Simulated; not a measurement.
CH6O3Ti, SMILES [CH3][Ti]([OH])([OH])[OH]: vertical energies of changing the electron count, run with an electronic-structure code through its Python package.

The script, `ch6o3ti_ip.py`:
```python
"""Removing and adding an electron on CH6O3Ti at fixed geometry."""

import dft as az


def total_energy(molecule, charge=0, unpaired=0):
    calc = (
        molecule.calculation()
        .basis(gaussian="def2-SVPD")
        .functional("PBE", dispersion="d3bj")
    )
    if charge:
        calc = calc.charge(charge)
    if unpaired:
        calc = calc.spin("collinear", total=unpaired)
    report = calc.run(threads=1).report
    if report["published_state_doubts"]:
        print("  doubts:", report["published_state_doubts"])
    return report["free_energy_ev"]

GEOMETRY = """
C    -1.43770   -0.07390    0.01580
Ti    0.64640    0.02320    0.17380
O     1.14860   -0.61110    1.94180
O     1.35210    1.88190   -0.08010
O     1.44680   -1.13690   -1.21930
H    -1.93130    0.72550    0.70050
H    -1.75240    0.22280   -1.03250
H    -1.81180   -1.02830    0.25150
H     0.59920   -1.37580    2.16570
H     0.82450    2.17820   -0.87720
H     0.98080   -0.86260   -2.01920
"""


def main() -> None:
    mol = az.Crystal.molecule()
    for line in GEOMETRY.strip().splitlines():
        symbol, *xyz = line.split()
        mol = mol.atom(symbol, [float(v) for v in xyz])

    # total-energy differences at one geometry
    parent = total_energy(mol, 0, 0)
    cation = total_energy(mol, 1, 1)
    print(f"E(N)   = {parent:.5f} eV")
    print(f"E(N-1) = {cation:.5f} eV  (1 unpaired)")
    print(f"vertical ionisation energy {cation - parent:.3f} eV")
    anion = total_energy(mol, -1, 1)
    print(f"E(N+1) = {anion:.5f} eV  (1 unpaired)")
    print(f"vertical electron affinity {parent - anion:.3f} eV" + ("" if anion < parent else " (unbound in this basis)"))
    print(f"fundamental gap IP - EA = {cation + anion - 2 * parent:.3f} eV")


if __name__ == "__main__":
    main()
```

What does it cost to change the electron count at this fixed geometry?

At this unrelaxed geometry removing an electron costs 10.18 eV and adding one releases 0.78 eV.

The run itself:

```console
$ python ch6o3ti_ip.py
E(N)   = -30373.43391 eV
E(N-1) = -30363.25763 eV  (1 unpaired)
vertical ionisation energy 10.176 eV
E(N+1) = -30374.21586 eV  (1 unpaired)
vertical electron affinity 0.782 eV
fundamental gap IP - EA = 9.394 eV
```

What to keep in mind:
- Total energies depend on the basis set; only differences at equal settings carry meaning.
- The geometry is a force-field or estimated start, not a minimum of this method, and the basis set is short of its limit. All parts are taken at fixed geometry, without zero-point energy. At an unrelaxed start these energies can be a whole eV from those at the minimum, and a small affinity can change sign.
- Hardware and time: 110 s on 1 thread of Intel(R) Xeon(R) Platinum 8488C (Sapphire Rapids) (shared host), peak memory 0.61 GiB.

(Lines on the test bed's own set-up are left out of the output.)
